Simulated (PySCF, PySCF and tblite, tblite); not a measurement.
# C3H10F2Si2: conformers and averaged spectra, part 3 of 4

PySCF and tblite. Atoms count from 0. Earlier steps stand in the parts before.

## (10) Single-point energy, conformer 3: PBE0/def2-SVP in water

The job: settings as JSON, then the geometry in Å.

```
{"job": {"xc": "PBE0", "basis": "def2-SVP", "solvent": "water", "kind": "sp"}, "charge": 0, "multiplicity": 1}
C     -0.754093     1.843174    -0.221001
Si    -0.672158     0.000684     0.213440
C     -2.254999    -0.938488    -0.247379
F     -0.558436    -0.070609     1.839375
C      0.895386    -0.836102    -0.453353
Si     2.506191    -0.228946     0.335350
F      3.715253    -1.007991    -0.404399
H      0.110927     2.370619     0.169406
H     -0.782210     2.004194    -1.293614
H     -1.639478     2.307302     0.203223
H     -2.413791    -0.960764    -1.320768
H     -3.127836    -0.476450     0.204494
H     -2.213969    -1.966679     0.100424
H      0.950210    -0.693724    -1.532485
H      0.817367    -1.912730    -0.297810
H      2.771791     1.175868     0.052139
H      2.642847    -0.597327     1.734033
```

Standard output:

```text
coarse grid: 14880 points
cycle   1  E = -897.9193103561  dE =  2.624e-01  |g| = 8.354e-01  |ddm| = 3.893e+00
cycle   2  E = -897.8405486214  dE =  7.876e-02  |g| = 1.100e+00  |ddm| = 1.742e+00
cycle   3  E = -898.0507157479  dE = -2.102e-01  |g| = 9.600e-02  |ddm| = 1.016e+00
cycle   4  E = -898.0525771828  dE = -1.861e-03  |g| = 2.320e-02  |ddm| = 9.883e-02
cycle   5  E = -898.0527102211  dE = -1.330e-04  |g| = 3.725e-03  |ddm| = 2.427e-02
cycle   6  E = -898.0527131636  dE = -2.943e-06  |g| = 1.520e-03  |ddm| = 4.906e-03
final grid: 134408 points
cycle   7  E = -898.1644942005  dE = -2.088e-05  |g| = 7.284e-03  |ddm| = 2.076e-02
cycle   8  E = -898.1644892669  dE =  4.934e-06  |g| = 8.611e-03  |ddm| = 1.412e-02
cycle   9  E = -898.1645079096  dE = -1.864e-05  |g| = 7.696e-04  |ddm| = 7.854e-03
cycle  10  E = -898.1645080116  dE = -1.020e-07  |g| = 5.455e-05  |ddm| = 7.026e-04
cycle  11  E = -898.1645080121  dE = -4.816e-10  |g| = 2.850e-05  |ddm| = 8.407e-05
converged SCF energy = -898.1645080121
```

It took 8.2 s on 1 thread of Arm Neoverse V1, shared host; peak memory 0.65 GiB.

In short: HOMO -8.30 eV, LUMO 0.70 eV; dipole 3.14 D.

## (11) Shieldings, conformer 4: B97-2/pcSseg-1 in water

The job: settings as JSON, then the geometry in Å.

```
{"job": {"xc": "B97-2", "basis": "pcSseg-1", "solvent": "water", "kind": "nmr", "pop": false}, "charge": 0, "multiplicity": 1}
C     -1.585657     0.444816     1.385404
Si    -0.849530    -0.459984    -0.107808
C     -0.925973     0.573578    -1.694033
F     -1.791925    -1.767774    -0.363717
C      0.895034    -1.123460     0.238589
Si     2.205024     0.195617     0.575661
F      3.608068    -0.556509     0.842512
H     -1.543747    -0.170967     2.278839
H     -1.052032     1.365967     1.595332
H     -2.627737     0.698214     1.214388
H     -1.951160     0.830116    -1.944249
H     -0.511742     0.030264    -2.538089
H     -0.369000     1.499274    -1.592593
H      1.214249    -1.730910    -0.609161
H      0.849541    -1.803165     1.090387
H      2.468820     1.045438    -0.577539
H      1.960768     0.941516     1.802649
```

Standard output:

```text
coarse grid: 14880 points
cycle   1  E = -898.8710660242  dE =  2.778e-01  |g| = 8.967e-01  |ddm| = 3.598e+00
cycle   2  E = -898.7661751947  dE =  1.049e-01  |g| = 1.246e+00  |ddm| = 1.465e+00
cycle   3  E = -899.0133616061  dE = -2.472e-01  |g| = 1.111e-01  |ddm| = 8.867e-01
cycle   4  E = -899.0158336986  dE = -2.472e-03  |g| = 2.504e-02  |ddm| = 9.331e-02
cycle   5  E = -899.0159711530  dE = -1.375e-04  |g| = 4.640e-03  |ddm| = 2.188e-02
cycle   6  E = -899.0159754667  dE = -4.314e-06  |g| = 1.772e-03  |ddm| = 5.049e-03
final grid: 134408 points
cycle   7  E = -899.0524313637  dE = -5.212e-05  |g| = 1.326e-02  |ddm| = 2.285e-02
cycle   8  E = -899.0524082347  dE =  2.313e-05  |g| = 1.819e-02  |ddm| = 1.730e-02
cycle   9  E = -899.0524536684  dE = -4.543e-05  |g| = 9.732e-04  |ddm| = 1.092e-02
cycle  10  E = -899.0524537824  dE = -1.139e-07  |g| = 2.684e-04  |ddm| = 7.967e-04
cycle  11  E = -899.0524537999  dE = -1.759e-08  |g| = 6.049e-05  |ddm| = 2.596e-04
cycle  12  E = -899.0524538006  dE = -6.501e-10  |g| = 1.854e-05  |ddm| = 5.600e-05
converged SCF energy = -899.0524538006

GIAO shielding tensors (ppm)
atom      isotropic    diamagn.    paramagn.     s11        s22        s33       span
  0 C      184.884     256.973     -72.089    175.400    185.064    194.188     18.787
  1 Si     317.643     879.784    -562.141    300.025    308.203    344.701     44.676
  2 C      184.877     257.241     -72.364    175.398    185.060    194.173     18.774
  3 F      358.642     470.573    -111.931    346.650    358.648    370.628     23.979
  4 C      177.383     263.286     -85.902    149.478    184.577    198.095     48.617
  5 Si     346.584     877.825    -531.241    282.848    351.486    405.417    122.569
  6 F      393.310     466.267     -72.957    371.748    383.681    424.499     52.751
  7 H       31.364      31.464      -0.100     27.218     28.948     37.925     10.707
  8 H       31.896      33.452      -1.556     27.931     29.707     38.049     10.118
  9 H       31.378      30.288       1.089     27.051     28.635     38.447     11.396
 10 H       31.377      30.450       0.927     27.051     28.637     38.444     11.393
 11 H       31.361      31.880      -0.519     27.215     28.946     37.923     10.708
 12 H       31.891      33.620      -1.729     27.925     29.704     38.044     10.119
 13 H       30.824      32.636      -1.812     26.454     29.027     36.991     10.538
 14 H       30.819      32.274      -1.455     26.449     29.020     36.987     10.538
 15 H       26.758      30.529      -3.771     22.487     27.038     30.749      8.262
 16 H       26.759      30.410      -3.652     22.487     27.036     30.752      8.265
```

It took 26 s on 1 thread of Arm Neoverse V1, shared host; peak memory 1 GiB.

In short: HOMO -8.34 eV, LUMO 0.41 eV; dipole 2.46 D.

## (12) Single-point energy, conformer 4: PBE0/def2-SVP in water

Changed since step 11:

```diff
@@ -1,2 +1,2 @@
-{"job": {"xc": "B97-2", "basis": "pcSseg-1", "solvent": "water", "kind": "nmr", "pop": false}, "charge": 0, "multiplicity": 1}
+{"job": {"xc": "PBE0", "basis": "def2-SVP", "solvent": "water", "kind": "sp"}, "charge": 0, "multiplicity": 1}
 C     -1.585657     0.444816     1.385404
```

Standard output:

```text
coarse grid: 14880 points
cycle   1  E = -897.9196815698  dE =  2.669e-01  |g| = 8.347e-01  |ddm| = 3.893e+00
cycle   2  E = -897.8408316723  dE =  7.885e-02  |g| = 1.100e+00  |ddm| = 1.732e+00
cycle   3  E = -898.0508583958  dE = -2.100e-01  |g| = 9.587e-02  |ddm| = 1.010e+00
cycle   4  E = -898.0527166443  dE = -1.858e-03  |g| = 2.331e-02  |ddm| = 9.853e-02
cycle   5  E = -898.0528510058  dE = -1.344e-04  |g| = 3.822e-03  |ddm| = 2.455e-02
cycle   6  E = -898.0528541549  dE = -3.149e-06  |g| = 1.505e-03  |ddm| = 5.003e-03
final grid: 134408 points
cycle   7  E = -898.1645741063  dE = -2.402e-05  |g| = 7.308e-03  |ddm| = 2.233e-02
cycle   8  E = -898.1645692166  dE =  4.890e-06  |g| = 8.608e-03  |ddm| = 1.398e-02
cycle   9  E = -898.1645878152  dE = -1.860e-05  |g| = 7.750e-04  |ddm| = 7.841e-03
cycle  10  E = -898.1645879181  dE = -1.029e-07  |g| = 5.746e-05  |ddm| = 7.146e-04
cycle  11  E = -898.1645879186  dE = -5.580e-10  |g| = 2.749e-05  |ddm| = 8.851e-05
converged SCF energy = -898.1645879186
```

Wall time 8.7 s (1 thread of Arm Neoverse V1, shared host); peak memory 0.64 GiB.

Key values: HOMO -8.49 eV, LUMO 0.55 eV; dipole 2.28 D.

## (13) Shieldings, conformer 5: B97-2/pcSseg-1 in water

The job: settings as JSON, then the geometry in Å.

```
{"job": {"xc": "B97-2", "basis": "pcSseg-1", "solvent": "water", "kind": "nmr", "pop": false}, "charge": 0, "multiplicity": 1}
C      0.448345    -1.133332    -1.417562
Si     0.770264    -0.111039     0.143556
C      2.167078     1.152796    -0.087415
F      1.296656    -1.148127     1.282668
C     -0.795185     0.700357     0.866807
Si    -2.411742    -0.257409     0.637459
F     -2.162120    -1.810336     0.982022
H      1.361694    -1.599235    -1.776013
H     -0.265379    -1.925558    -1.213012
H      0.049250    -0.526981    -2.224451
H      1.922642     1.891008    -0.844213
H      3.086020     0.661592    -0.392389
H      2.372952     1.684364     0.836863
H     -0.921116     1.694411     0.440743
H     -0.622388     0.851299     1.933024
H     -3.448787     0.158040     1.572967
H     -2.855183    -0.269823    -0.750964
```

Standard output:

```text
coarse grid: 14880 points
cycle   1  E = -898.8715310073  dE =  2.786e-01  |g| = 8.926e-01  |ddm| = 3.597e+00
cycle   2  E = -898.7704427112  dE =  1.011e-01  |g| = 1.233e+00  |ddm| = 1.507e+00
cycle   3  E = -899.0125575478  dE = -2.421e-01  |g| = 1.092e-01  |ddm| = 9.144e-01
cycle   4  E = -899.0149277091  dE = -2.370e-03  |g| = 2.475e-02  |ddm| = 9.361e-02
cycle   5  E = -899.0150617750  dE = -1.341e-04  |g| = 4.374e-03  |ddm| = 2.169e-02
cycle   6  E = -899.0150656808  dE = -3.906e-06  |g| = 1.756e-03  |ddm| = 5.083e-03
final grid: 134408 points
cycle   7  E = -899.0518053639  dE = -5.094e-05  |g| = 1.322e-02  |ddm| = 2.276e-02
cycle   8  E = -899.0517826370  dE =  2.273e-05  |g| = 1.809e-02  |ddm| = 1.816e-02
cycle   9  E = -899.0518276439  dE = -4.501e-05  |g| = 9.780e-04  |ddm| = 1.140e-02
cycle  10  E = -899.0518277550  dE = -1.111e-07  |g| = 2.692e-04  |ddm| = 7.816e-04
cycle  11  E = -899.0518277731  dE = -1.810e-08  |g| = 6.213e-05  |ddm| = 2.722e-04
cycle  12  E = -899.0518277738  dE = -7.394e-10  |g| = 1.860e-05  |ddm| = 5.852e-05
converged SCF energy = -899.0518277738

GIAO shielding tensors (ppm)
atom      isotropic    diamagn.    paramagn.     s11        s22        s33       span
  0 C      185.679     258.320     -72.641    178.354    184.852    193.832     15.478
  1 Si     317.093     880.379    -563.287    296.440    315.261    339.578     43.138
  2 C      184.278     255.995     -71.717    175.137    182.727    194.971     19.834
  3 F      358.136     472.509    -114.373    350.977    357.434    365.997     15.020
  4 C      181.443     263.994     -82.551    166.223    182.693    195.412     29.189
  5 Si     347.660     878.335    -530.674    286.516    351.810    404.655    118.138
  6 F      399.678     471.763     -72.085    376.917    389.913    432.203     55.286
  7 H       31.280      30.889       0.391     26.888     28.575     38.379     11.491
  8 H       31.277      33.142      -1.865     26.351     30.103     37.377     11.026
  9 H       31.528      33.207      -1.679     28.008     28.684     37.892      9.884
 10 H       31.654      32.016      -0.362     27.752     29.141     38.069     10.317
 11 H       31.381      30.100       1.281     27.002     28.791     38.348     11.346
 12 H       31.347      30.930       0.418     27.000     29.083     37.960     10.959
 13 H       31.905      34.013      -2.108     27.210     29.648     38.856     11.646
 14 H       30.924      32.677      -1.753     26.601     29.001     37.170     10.570
 15 H       26.536      28.028      -1.491     22.646     24.775     32.187      9.541
 16 H       26.733      30.065      -3.332     24.211     24.775     31.212      7.001
```

Run time: 24 s. Hardware: 1 thread of Arm Neoverse V1, shared host; peak memory 1 GiB.

In short: HOMO -8.07 eV, LUMO 0.64 eV; dipole 4.30 D.

## (14) Single-point energy, conformer 5: PBE0/def2-SVP in water

Changed since step 13:

```diff
@@ -1,2 +1,2 @@
-{"job": {"xc": "B97-2", "basis": "pcSseg-1", "solvent": "water", "kind": "nmr", "pop": false}, "charge": 0, "multiplicity": 1}
+{"job": {"xc": "PBE0", "basis": "def2-SVP", "solvent": "water", "kind": "sp"}, "charge": 0, "multiplicity": 1}
 C      0.448345    -1.133332    -1.417562
```

Standard output:

```text
coarse grid: 14880 points
cycle   1  E = -897.9221548088  dE =  2.673e-01  |g| = 8.269e-01  |ddm| = 3.905e+00
cycle   2  E = -897.8473622570  dE =  7.479e-02  |g| = 1.083e+00  |ddm| = 1.771e+00
cycle   3  E = -898.0511285326  dE = -2.038e-01  |g| = 9.426e-02  |ddm| = 1.037e+00
cycle   4  E = -898.0529074132  dE = -1.779e-03  |g| = 2.305e-02  |ddm| = 9.839e-02
cycle   5  E = -898.0530385668  dE = -1.312e-04  |g| = 3.596e-03  |ddm| = 2.433e-02
cycle   6  E = -898.0530413549  dE = -2.788e-06  |g| = 1.485e-03  |ddm| = 4.927e-03
final grid: 134408 points
cycle   7  E = -898.1648582079  dE = -2.215e-05  |g| = 7.323e-03  |ddm| = 2.049e-02
cycle   8  E = -898.1648535003  dE =  4.708e-06  |g| = 8.577e-03  |ddm| = 1.442e-02
cycle   9  E = -898.1648722645  dE = -1.876e-05  |g| = 7.378e-04  |ddm| = 7.905e-03
cycle  10  E = -898.1648723586  dE = -9.411e-08  |g| = 6.617e-05  |ddm| = 7.062e-04
cycle  11  E = -898.1648723593  dE = -6.967e-10  |g| = 2.920e-05  |ddm| = 8.973e-05
converged SCF energy = -898.1648723593
```

Wall time 8.4 s (1 thread of Arm Neoverse V1, shared host); peak memory 0.65 GiB.

Key values: HOMO -8.23 eV, LUMO 0.87 eV; dipole 4.09 D.

## (15) The ensemble: properties at B97-2/pcSseg-1 in water

The job: settings as JSON, then the geometry in Å.

```
{"job": {"study": "conf", "smiles": "C[Si](C)(F)C[SiH2]F", "search": {"seed": 4404, "n_embed": 90, "ff_keep": 18, "window": 2.0, "nmax": 10, "temps": [250, 298.15, 350, 500, 800], "t_ref": 298.15, "order": 0.002, "w0": 100.0}, "level": {"nmr": {"xc": "B97-2", "basis": "pcSseg-1", "solvent": "water"}, "sp": {"xc": "PBE0", "basis": "def2-SVP", "solvent": "water"}}, "kind": "conf"}, "charge": 0, "multiplicity": 1}
C     -1.064624     1.786486    -0.399583
Si    -0.692017     0.246946     0.637461
C     -1.554473    -1.317184     0.004334
F     -1.301997     0.529982     2.128054
C      1.175523    -0.021441     0.898123
Si     2.120557    -0.642034    -0.616344
F      1.719082     0.298704    -1.866374
H     -2.128345     1.888249    -0.593799
H     -0.738448     2.688231     0.110889
H     -0.554717     1.746710    -1.356209
H     -1.339258    -2.170626     0.640748
H     -1.234240    -1.565543    -1.002067
H     -2.632634    -1.188775    -0.014031
H      1.319293    -0.726533     1.715831
H      1.615497     0.918302     1.233535
H      3.563459    -0.481959    -0.492424
H      1.720345    -1.977484    -1.038054
```

Standard output:

```text
conformer  sym    E(xTB)   E(DFT)   G(298.15 K)  weight  dipole/D
    1     C1      0.000    0.000    0.000   0.4554    1.366
    2     C1      0.054    0.549    0.542   0.1823    2.908
    3     C1      0.519    1.035    0.801   0.1178    3.136
    4     Cs      0.951    0.801    0.898   0.1001    2.275
    5     C1      1.104    0.648    0.680   0.1444    4.089

mean shielding (ppm) by class
class atoms           250 K   298.15 K      350 K      500 K      800 K
  0 C  0,2          185.092    185.069    185.052    185.025    185.006
  1 Si 1            315.632    315.702    315.753    315.834    315.895
  2 F  3            358.809    358.951    359.049     359.19    359.276
  3 C  4            180.081    180.075     180.07    180.058    180.053
  4 Si 5            346.892    346.867    346.846    346.809    346.781
  5 F  6            397.923    397.817    397.733     397.59    397.487
  6 H  7,8,9         31.433     31.436     31.438     31.442     31.444
  7 H  13,14         31.243     31.242      31.24     31.237     31.235
  8 H  15,16         26.651     26.648     26.647     26.643     26.641
```

The search (ETKDG and KDG, MMFF94s, GFN2-xTB) embedded 90 structures, kept 5 distinct ones after the force field and 5 after xTB; 5 were carried on (window 2.0 kcal/mol at the search's own energies). Energies: PBE0/def2-SVP in water with D3(BJ).

Conformer by conformer (298 K):

```csv
no.,group,mirror pair,ΔE xTB,ΔE DFT,ΔG,weight (%),μ (D),F3–Si1–C4–Si5 (°),Si1–C4–Si5–F6 (°),"A, B, C (GHz)"
1,C1,yes,0.00,0.00,0.00,45.5,1.37,171,49,"2.56, 1.00, 0.95"
2,C1,yes,0.05,0.55,0.54,18.2,2.91,-58,-64,"2.72, 1.00, 0.93"
3,C1,yes,0.52,1.03,0.80,11.8,3.14,-49,-178,"3.04, 0.82, 0.80"
4,Cs,no,0.95,0.80,0.90,10.0,2.27,-180,-180,"2.90, 0.80, 0.80"
5,C1,yes,1.10,0.65,0.68,14.4,4.09,-85,45,"2.71, 1.00, 0.95"
```

Energies in kcal/mol. ΔG holds xTB vibrations and rotation, symmetry numbers and mirror pairs.

Weights (%) by temperature:

```csv
no.,250 K,298 K,350 K,500 K,800 K
1,51.0,45.5,41.4,34.9,29.9
2,17.2,18.2,18.8,19.6,19.8
5,12.9,14.4,15.6,17.6,19.4
3,9.8,11.8,13.4,16.1,18.3
4,9.0,10.0,10.7,11.8,12.5
```

Other ways of weighting, at the same temperature:

```csv
scheme,1,2,5,3,4,mean μ (D)
DFT free energy,46,18,14,12,10,2.34
"DFT energy, symmetry counted",49,19,16,9,6,2.32
DFT energy alone,46,18,15,8,12,2.32
"xTB energy, symmetry counted",39,35,6,16,4,2.40
xTB free energy,35,32,5,22,6,2.44
lowest conformer only,100,0,0,0,0,1.37
equal weights,20,20,20,20,20,2.75
conformers found from three starts alone,0,0,0,100,0,3.14
```

Shifts against references run at the same level (¹³C TMS 187.1, ¹H TMS 31.80, ²⁹Si TMS 354.2 ppm of shielding), by class of atoms, at 298 K:

```csv
atoms,environment,no. 1,no. 2,no. 5,average
C4,sp3 CH2 bonded to 2 Si,7.2,5.6,5.7,7.0
"C0, C2",methyl carbon bonded to Si,1.8,2.3,2.1,2.1
"H15, H16","hydrogen on a silicon bonded to C, F",5.12,5.21,5.16,5.15
"H13, H14",hydrogen on an sp3 CH2 bonded to 2 Si,0.58,0.29,0.38,0.55
"H7, H8, H9 and 3 more",hydrogen on a methyl carbon bonded to Si,0.39,0.37,0.39,0.36
Si1,"silicon bonded to 3 C, F",39.2,38.4,37.1,38.5
Si5,"silicon bonded to C, F, 2 H",7.2,7.1,6.5,7.3
F3,fluorine bonded to Si,357.0 (σ),364.9 (σ),358.1 (σ),359.0 (σ)
F6,fluorine bonded to Si,398.4 (σ),399.7 (σ),399.7 (σ),397.8 (σ)
```

Effective distances for nuclear Overhauser effects, ⟨r⁻⁶⟩^(−1/6) over all pairs of two classes (Å): H13···H15 3.17; H7···H13 3.76; H7···H15 4.15.

## (16) Shieldings, conformer 1: BHandHLYP/pcSseg-1

The job: settings as JSON, then the geometry in Å.

```
{"job": {"xc": "BHandHLYP", "basis": "pcSseg-1", "kind": "nmr", "pop": false}, "charge": 0, "multiplicity": 1}
C     -1.064624     1.786486    -0.399583
Si    -0.692017     0.246946     0.637461
C     -1.554473    -1.317184     0.004334
F     -1.301997     0.529982     2.128054
C      1.175523    -0.021441     0.898123
Si     2.120557    -0.642034    -0.616344
F      1.719082     0.298704    -1.866374
H     -2.128345     1.888249    -0.593799
H     -0.738448     2.688231     0.110889
H     -0.554717     1.746710    -1.356209
H     -1.339258    -2.170626     0.640748
H     -1.234240    -1.565543    -1.002067
H     -2.632634    -1.188775    -0.014031
H      1.319293    -0.726533     1.715831
H      1.615497     0.918302     1.233535
H      3.563459    -0.481959    -0.492424
H      1.720345    -1.977484    -1.038054
```

Standard output:

```text
coarse grid: 14880 points
cycle   1  E = -898.8226001355  dE =  3.395e-01  |g| = 7.903e-01  |ddm| = 3.507e+00
cycle   2  E = -898.8264122640  dE = -3.812e-03  |g| = 8.668e-01  |ddm| = 1.137e+00
cycle   3  E = -898.9363598742  dE = -1.099e-01  |g| = 6.509e-02  |ddm| = 5.863e-01
cycle   4  E = -898.9370684138  dE = -7.085e-04  |g| = 2.950e-02  |ddm| = 6.625e-02
cycle   5  E = -898.9372727069  dE = -2.043e-04  |g| = 4.080e-03  |ddm| = 2.498e-02
cycle   6  E = -898.9372761442  dE = -3.437e-06  |g| = 1.183e-03  |ddm| = 4.189e-03
final grid: 134408 points
cycle   7  E = -898.9711598727  dE = -1.419e-05  |g| = 3.309e-03  |ddm| = 1.184e-02
cycle   8  E = -898.9711603509  dE = -4.782e-07  |g| = 3.125e-03  |ddm| = 4.862e-03
cycle   9  E = -898.9711624405  dE = -2.090e-06  |g| = 3.470e-04  |ddm| = 2.263e-03
cycle  10  E = -898.9711624570  dE = -1.642e-08  |g| = 1.110e-04  |ddm| = 2.772e-04
cycle  11  E = -898.9711624594  dE = -2.392e-09  |g| = 2.158e-05  |ddm| = 1.128e-04
cycle  12  E = -898.9711624595  dE = -9.504e-11  |g| = 4.195e-06  |ddm| = 2.299e-05
converged SCF energy = -898.9711624595

GIAO shielding tensors (ppm)
atom      isotropic    diamagn.    paramagn.     s11        s22        s33       span
  0 C      184.813     256.075     -71.262    175.660    184.207    194.573     18.913
  1 Si     322.241     878.054    -555.813    304.171    317.858    344.695     40.524
  2 C      185.921     256.422     -70.501    179.091    185.248    193.424     14.333
  3 F      358.976     470.353    -111.376    346.741    358.275    371.913     25.172
  4 C      180.373     262.885     -82.513    162.541    186.071    192.506     29.965
  5 Si     353.524     877.524    -524.001    300.034    356.530    404.006    103.972
  6 F      401.499     473.581     -72.082    375.079    394.735    434.683     59.604
  7 H       31.513      30.640       0.873     27.020     28.760     38.760     11.740
  8 H       31.449      31.096       0.353     27.359     28.639     38.350     10.991
  9 H       31.599      33.376      -1.777     26.632     30.353     37.812     11.180
 10 H       31.512      31.892      -0.380     27.318     28.993     38.226     10.908
 11 H       31.829      33.777      -1.947     27.601     30.009     37.877     10.276
 12 H       31.407      30.507       0.900     26.990     28.522     38.708     11.718
 13 H       32.129      32.733      -0.604     27.633     29.442     39.313     11.681
 14 H       31.213      33.106      -1.893     27.166     28.989     37.485     10.319
 15 H       26.877      28.300      -1.423     23.092     24.873     32.666      9.574
 16 H       27.085      30.226      -3.141     24.332     25.305     31.617      7.284
```

Wall time 23 s (1 thread of Arm Neoverse V1, shared host); peak memory 0.87 GiB.

Key values: HOMO -9.94 eV, LUMO 1.16 eV; dipole 1.34 D.

[end of part 3 of 4]
